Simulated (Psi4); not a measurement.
# FNO-MP4/def2-SV(P) (core potential, occ tolerance 1e-06) run of SnTe (SMILES [Sn][Te])

Aim: the energy change on altering one bond length of SnTe at FNO-MP4/def2-SV(P) (core potential, occ tolerance 1e-06), from 2 runs. 

The results are computed with Psi4 1.11.

5 further runs of the same task are left out: 5 that didn't finish.

## Step 1: The molecule

The species is SnTe (2 atoms), meant as a singlet with charge 0. SMILES: `[Sn][Te]`. The shape comes from GFN2-xTB, which is rough for such elements, and wasn't checked as a minimum.

Bond lengths: Sn1–Te2 2.537 Å.

## Step 2: The energy at FNO-MP4/def2-SV(P) (core potential, occ tolerance 1e-06)

snte.inp

```
memory 1600 mb

molecule {
  0 1
  Sn     0.00000000     0.00000000     0.00000000
  Te     0.00000000     0.00000000     4.79380054
  units bohr
  no_reorient
  no_com
}

set globals {
  basis def2-SV(P)
  reference rhf
  scf_type pk
  num_frozen_docc 8
  occ_tolerance 1e-06
}

e_tot, wfn = energy("fno-mp4", return_wfn=True)
print_variables()
```

Started as:

```sh
psi4 snte.inp snte.out -n 1
```

snte.out:

```text
Psi4 1.11 release

   => Loading Basis Set <=

    Name: DEF2-SV(P)
    Role: ORBITAL
    Keyword: BASIS

    !!!  WARNING: ECP capability is in beta. Please check occupations closely.  !!!

         ---------------------------------------------------------
                                   SCF
                              RHF Reference
                        1 Threads,   1525 MiB Core
         ---------------------------------------------------------

  ==> Geometry <==

    Molecular point group: c2v
    Full point group: C_inf_v

    Geometry (in Bohr), charge = 0, multiplicity = 1:

       Center              X                  Y                   Z               Mass
    ------------   -----------------  -----------------  -----------------  -----------------
         SN           0.000000000000     0.000000000000     0.000000000000   119.902201630000
         TE           0.000000000000     0.000000000000     4.793800540000   129.906222748000

  Running in c2v symmetry.

  Rotational constants: A = ************  B =      0.02017  C =      0.02017 [cm^-1]
  Rotational constants: A = ************  B =    604.54002  C =    604.54002 [MHz]
  Nuclear repulsion =  110.142254687968304

  Charge       = 0
  Multiplicity = 1
  Electrons    = 46
  Nalpha       = 23
  Nbeta        = 23

  ==> Algorithm <==

  SCF Algorithm Type is PK.
  DIIS enabled.
  MOM disabled.
  Fractional occupation disabled.
  Guess Type is SAD.
  Energy threshold   = 1.00e-08
  Density threshold  = 1.00e-08
  Integral threshold = 1.00e-12

  ==> Primary Basis <==

  Basis Set: DEF2-SV(P)
    Blend: DEF2-SV(P)
    Number of shells: 20
    Number of basis functions: 52
    Number of Cartesian functions: 56
    Spherical Harmonics?: true
    Max angular momentum: 2

  Core potential: DEF2-SV(P)
    Number of shells: 8
    Number of ECP primitives: 36
    Number of ECP core electrons: 56
    Max angular momentum: 3

  ==> Integral Setup <==

  Using in-core PK algorithm.
   Calculation information:
      Number of atoms:                   2
      Number of AO shells:              20
      Number of primitives:             46
      Number of atomic orbitals:        56
      Number of basis functions:        52

      Integral cutoff                 1.00e-12
      Number of threads:                 1

  Performing in-core PK
  Using 1900262 doubles for integral storage.
  We computed 21933 shell quartets total.
  Whereas there are 22155 unique shell quartets.

  ==> DiskJK: Disk-Based J/K Matrices <==

    J tasked:                  Yes
    K tasked:                  Yes
    wK tasked:                  No
    Memory [MiB]:             1144
    Schwarz Cutoff:          1E-12

  Minimum eigenvalue in the overlap matrix is 1.5270637829E-02.
  Reciprocal condition number of the overlap matrix is 4.2321682077E-03.
    Using symmetric orthogonalization.

  ==> Pre-Iterations <==

  SCF Guess: Superposition of Atomic Densities via on-the-fly atomic UHF (no occupation information).

   -------------------------
    Irrep   Nso     Nmo
   -------------------------
     A1        24      24
     A2         4       4
     B1        12      12
     B2        12      12
   -------------------------
    Total      52      52
   -------------------------

  ==> Iterations <==

                        Total Energy        Delta E     RMS |[F,P]|

   @RHF iter SAD:  -476.25362198908010   -4.76254e+02   0.00000e+00
   @RHF iter   1:  -480.21355614385413   -3.95993e+00   1.60374e-02 DIIS/ADIIS
   @RHF iter   2:  -480.27761302568558   -6.40569e-02   1.31116e-02 DIIS/ADIIS
   @RHF iter   3:  -480.39291373806083   -1.15301e-01   2.67771e-03 DIIS/ADIIS
   @RHF iter   4:  -480.39805753473485   -5.14380e-03   5.71757e-04 DIIS/ADIIS
   @RHF iter   5:  -480.39853270164144   -4.75167e-04   1.44897e-04 DIIS/ADIIS
   @RHF iter   6:  -480.39858174038329   -4.90387e-05   6.06230e-05 DIIS
   @RHF iter   7:  -480.39859113941111   -9.39903e-06   2.23380e-05 DIIS
   @RHF iter   8:  -480.39859303404029   -1.89463e-06   4.22257e-06 DIIS
   @RHF iter   9:  -480.39859308840505   -5.43648e-08   9.73334e-07 DIIS
   @RHF iter  10:  -480.39859308954010   -1.13505e-09   1.79202e-07 DIIS
   @RHF iter  11:  -480.39859308961093   -7.08269e-11   4.99245e-08 DIIS
   @RHF iter  12:  -480.39859308962326   -1.23350e-11   2.60757e-08 DIIS
   @RHF iter  13:  -480.39859308962889   -5.62750e-12   7.63445e-09 DIIS
  Energy and wave function converged.

  ==> Post-Iterations <==

    Orbital Energies [Eh]
    ---------------------

    Doubly Occupied:

       1A1    -7.085994     2A1    -5.898166     3A1    -5.054538
       1B1    -5.051359     1B2    -5.051359     2B2    -4.086774
       2B1    -4.086774     4A1    -4.079821     5A1    -1.910850
       3B1    -1.908322     3B2    -1.908322     6A1    -1.905221
       1A2    -1.905220     7A1    -1.353546     2A2    -1.353546
       8A1    -1.346204     4B2    -1.345789     4B1    -1.345789
       9A1    -0.774016    10A1    -0.531614    11A1    -0.327843
       5B2    -0.306924     5B1    -0.306924

    Virtual:

       6B1    -0.003769     6B2    -0.003769    12A1     0.109667
      13A1     0.241418    14A1     0.324931     7B1     0.345100
       7B2     0.345100     8B2     0.437500     8B1     0.437500
      15A1     0.444983    16A1     0.455843     3A2     0.455843
      17A1     0.538267     9B1     0.540224     9B2     0.540224
      18A1     0.583034     4A2     0.583034    19A1     0.732954
      10B2     0.752288    10B1     0.752288    20A1     1.004045
      11B2    14.899349    11B1    14.899349    21A1    15.338280
      12B1    19.217039    12B2    19.217039    22A1    19.545953
      23A1    52.141733    24A1    53.139428

    Final Occupation by Irrep:
             A1    A2    B1    B2
    DOCC [    11,    2,    5,    5 ]
    NA   [    11,    2,    5,    5 ]
    NB   [    11,    2,    5,    5 ]

  @RHF Final Energy:  -480.39859308962889

   => Energetics <=

    Nuclear Repulsion Energy =            110.1422546879683040
    One-Electron Energy =               -1063.2318617850396549
    Two-Electron Energy =                 472.6910140074425044
    Total Energy =                       -480.3985930896288892

Computation Completed

Properties will be evaluated at   0.000000,   0.000000,   0.000000 [a0]

Properties computed using the SCF density matrix

 Multipole Moments:

 ------------------------------------------------------------------------------------
     Multipole            Electronic (a.u.)      Nuclear  (a.u.)        Total (a.u.)
 ------------------------------------------------------------------------------------

 L = 1.  Multiply by 2.5417464519 to convert [e a0] to [Debye]
 Dipole X            :          0.0000000            0.0000000            0.0000000
 Dipole Y            :          0.0000000            0.0000000            0.0000000
 Dipole Z            :       -116.3502029          115.0512130           -1.2989900
 Magnitude           :                                                    1.2989900

 ------------------------------------------------------------------------------------

	total time  =          1 seconds =       0.02 minutes
 MINTS: Wrapper to libmints.

   Calculation information:
      Number of threads:                 1
      Number of atoms:                   2
      Number of AO shells:              20
      Number of SO shells:              20
      Number of primitives:             46
      Number of atomic orbitals:        56
      Number of basis functions:        52

      Number of irreps:                  4
      Integral cutoff                 1.00e-12
      Number of functions per irrep: [  24    4   12   12 ]

 OEINTS: Overlap, kinetic, potential, dipole, and quadrupole integrals
         stored in file 35.

      Computing two-electron integrals...done
      Computed 210035 non-zero two-electron integrals.
        Stored in file 33.

        *******************************************************
        *                                                     *
        *               Frozen Natural Orbitals               *
        *                                                     *
        *******************************************************

        ==> Transform (OV|OV) integrals <==

	Presorting SO-basis two-electron integrals.
	Sorting File: SO Ints (nn|nn) nbuckets = 1
	Constructing frozen core operators
	Starting first half-transformation.
	Sorting half-transformed integrals.
	First half integral transformation complete.
	Starting second half-transformation.
	Two-electron integral transformation complete.

        ==> Build MP2 amplitudes, OPDM, and NOs <==

        OS MP2 correlation energy:            -0.143806802233
        SS MP2 correlation energy:            -0.060537270604
        MP2 correlation energy:               -0.204344072836
      * MP2 total energy:                   -480.602937162465

        Cutoff for significant NO occupancy: 1.000e-06

        No. virtuals per irrep (original):  [  13   2   7   7 ]
        No. virtuals per irrep (truncated): [  12   2   7   7 ]

        Retaining 28 of 29 virtual orbitals.

	total time  =          0 seconds =       0.00 minutes

        ==> Transform all two-electron integrals <==

	Presorting SO-basis two-electron integrals.
	Sorting File: SO Ints (nn|nn) nbuckets = 1
	Constructing frozen core operators
	Starting first half-transformation.
	Sorting half-transformed integrals.
	First half integral transformation complete.
	Starting second half-transformation.
	Two-electron integral transformation complete.

	total time  =          0 seconds =       0.00 minutes

        **********************************************************
        *                                                        *
        *                   CCSD Integral Sort                   *
        *                                                        *
        **********************************************************

        CC integral sort will use                      7.55 mb

        Number of (ab|cd) temporary files:                2
        Number of (ab|ci) temporary files:                3
        Starting temporary file number:                 270

        Initial sort........done.

        Sort (IJ|KL)........done.
        Sort (IJ|KA) 1/2....done.
        Sort (IJ|KA) 2/2....done.
        Sort (IA|JB)........done.
        Sort (IJ|AB)........done.
        Sort (IA|BC) 1/3....done.
        Sort (IA|BC) 2/3....done.
        Sort (IA|BC) 3/3....done.
        Sort (AB|CD) 1/2....done.
        Sort (AB|CD) 2/2....done.

	total time  =          0 seconds =       0.00 minutes

        *****************************************************
        *                                                   *
        *                        MP4                        *
        *                                                   *
        *****************************************************

  ==> Input parameters <==

        Freeze core orbitals?                 yes
        Use frozen natural orbitals?          yes
        r_convergence:                  1.000e-07
        e_convergence:                  1.000e-06
        Number of DIIS vectors:                 8
        Number of frozen core orbitals:         8
        Number of active occupied orbitals:    15
        Number of active virtual orbitals:     28
        Number of frozen virtual orbitals:      1

  ==> Memory <==

        available memory =                           1525.88 mb
        minimum memory requirements for QCISD =         4.06 mb
        (T) algorithm:                                  3.54 mb (low-memory)
        memory requirements for QCISD(T) =              3.54 mb

  ==> Define tiling <==

        v(ab,cd) diagrams will be evaluated in   1 blocks.
        v(ab,ci) diagrams will be evaluated in   1 blocks over ov2.
        v(ab,ci) diagrams will be evaluated in   1 blocks over ov.

  Allocate cpu memory (     6.57 mb).....done.
  Initialize cpu memory..................done.

  ==> MP4(SDQ) <==

        1st-order doubles amplitudes...............done.
        MP2 energy.................................done.
        MP3 energy.................................done.
        2nd-order singles and doubles amplitudes...done.
        MP4(SD)....................................done.
        MP4(Q).....................................done.

        OS MP2 FNO correction:               -0.000028080499
        SS MP2 FNO correction:               -0.000014299531
        MP2 FNO correction:                  -0.000042380030

        OS MP2 correlation energy:            -0.143806802233
        SS MP2 correlation energy:            -0.060537270604
        MP2 correlation energy:               -0.204344072836
      * MP2 total energy:                   -480.602937162465

        OS MP2.5 correlation energy:          -0.150189875015
        SS MP2.5 correlation energy:          -0.058555530148
        MP2.5 correlation energy:             -0.208745405163
      * MP2.5 total energy:                 -480.607338494791

        OS MP3 correlation energy:            -0.156572947797
        SS MP3 correlation energy:            -0.056573789692
        MP3 correlation energy:               -0.213146737489
      * MP3 total energy:                   -480.611739827118

        OS MP4(SDQ) correlation energy:       -0.162433400450
        SS MP4(SDQ) correlation energy:       -0.053222383461
        MP4(SDQ) correlation energy:          -0.219104504906
      * MP4(SDQ) total energy:              -480.617697594535

	total time  =          0 seconds =       0.00 minutes

        ==> Resort (ov|vv) integrals for low-memory (T) computation <==

        *******************************************************
        *                                                     *
        *                       MP4(T)                        *
        *                                                     *
        *******************************************************

        Using low-memory algorithm.

        num_threads:                      1
        available memory:        1525.88 mb
        memory requirements:        3.54 mb

        Number of abc combinations: 4060

        Computing (T) correction...

        % complete  total time
              10.0         0 s
              20.0         0 s
              30.0         0 s
              40.0         0 s
              50.0         0 s
              60.0         0 s
              70.0         0 s
              80.0         0 s
              90.0         0 s

        MP4(T) correlation energy:              -0.013113772550

        MP4(SDTQ) correlation energy:           -0.232218277456
      * MP4(SDTQ) total energy:               -480.630811367085

	total time  =          0 seconds =       0.00 minutes

  Variable Map:
  ----------------------------------------------------------------------------
  "CURRENT CORRELATION ENERGY"             =>      -0.232218277456
  "CURRENT ENERGY"                         =>    -480.630811367085
  "CURRENT REFERENCE ENERGY"               =>    -480.398593089629
  "DD SOLVATION ENERGY"                    =>       0.000000000000
  "HF KINETIC ENERGY"                      =>     185.308151998327
  "HF POTENTIAL ENERGY"                    =>    -665.706745087956
  "HF TOTAL ENERGY"                        =>    -480.398593089629
  "HF VIRIAL RATIO"                        =>       3.592430974618
  "MP2 CORRELATION ENERGY"                 =>      -0.204344072836
  "MP2 DOUBLES ENERGY"                     =>      -0.204344072836
  "MP2 OPPOSITE-SPIN CORRELATION ENERGY"   =>      -0.143806802233
  "MP2 SAME-SPIN CORRELATION ENERGY"       =>      -0.060537270604
  "MP2 SINGLES ENERGY"                     =>       0.000000000000
  "MP2 TOTAL ENERGY"                       =>    -480.602937162465
  "MP2.5 CORRELATION ENERGY"               =>      -0.208745405163
  "MP2.5 DOUBLES ENERGY"                   =>      -0.208745405163
  "MP2.5 OPPOSITE-SPIN CORRELATION ENERGY" =>      -0.150189875015
  "MP2.5 SAME-SPIN CORRELATION ENERGY"     =>      -0.058555530148
  "MP2.5 SINGLES ENERGY"                   =>       0.000000000000
  "MP2.5 TOTAL ENERGY"                     =>    -480.607338494791
  "MP3 CORRELATION ENERGY"                 =>      -0.213146737489
  "MP3 DOUBLES ENERGY"                     =>      -0.213146737489
  "MP3 OPPOSITE-SPIN CORRELATION ENERGY"   =>      -0.156572947797
  "MP3 SAME-SPIN CORRELATION ENERGY"       =>      -0.056573789692
  "MP3 SINGLES ENERGY"                     =>       0.000000000000
  "MP3 TOTAL ENERGY"                       =>    -480.611739827118
  "MP4 CORRECTION ENERGY"                  =>      -0.019071539968
  "MP4 CORRELATION ENERGY"                 =>      -0.232218277456
  "MP4 TOTAL ENERGY"                       =>    -480.630811367085
  "MP4(SDQ) CORRELATION ENERGY"            =>      -0.219104504906
  "MP4(SDQ) TOTAL ENERGY"                  =>    -480.617697594535
  "MP4(SDTQ) CORRELATION ENERGY"           =>      -0.232218277456
  "MP4(SDTQ) TOTAL ENERGY"                 =>    -480.630811367085
  "MP4(T) CORRECTION ENERGY"               =>      -0.013113772550
  "NUCLEAR REPULSION ENERGY"               =>     110.142254687968
  "ONE-ELECTRON ENERGY"                    =>   -1063.231861785040
  "PCM POLARIZATION ENERGY"                =>       0.000000000000
  "PE ENERGY"                              =>       0.000000000000
  "SCF ITERATION ENERGY"                   =>    -480.398593089629
  "SCF ITERATIONS"                         =>      13.000000000000
  "SCF TOTAL ENERGY"                       =>    -480.398593089629
  "TWO-ELECTRON ENERGY"                    =>     472.691014007443

  Array Variable Map:
  ----------------------------------------------------------------------------
  "CURRENT DIPOLE"                         =>       0.000000000000 ... -1.298989961347 1 by 3
  "SCF DIPOLE"                             =>       0.000000000000 ... -1.298989961347 1 by 3
  "SCF TOTAL ENERGIES"                     =>    -476.253621989080 ... -480.398593089629 1 by 14

    Psi4 run time: 0:00:01.49
```

It took 2.3 s on 1 thread of Intel Xeon 6975P-C (Granite Rapids), shared host; peak memory 0.2 GiB.

(Part 1 of 2 ends here.)
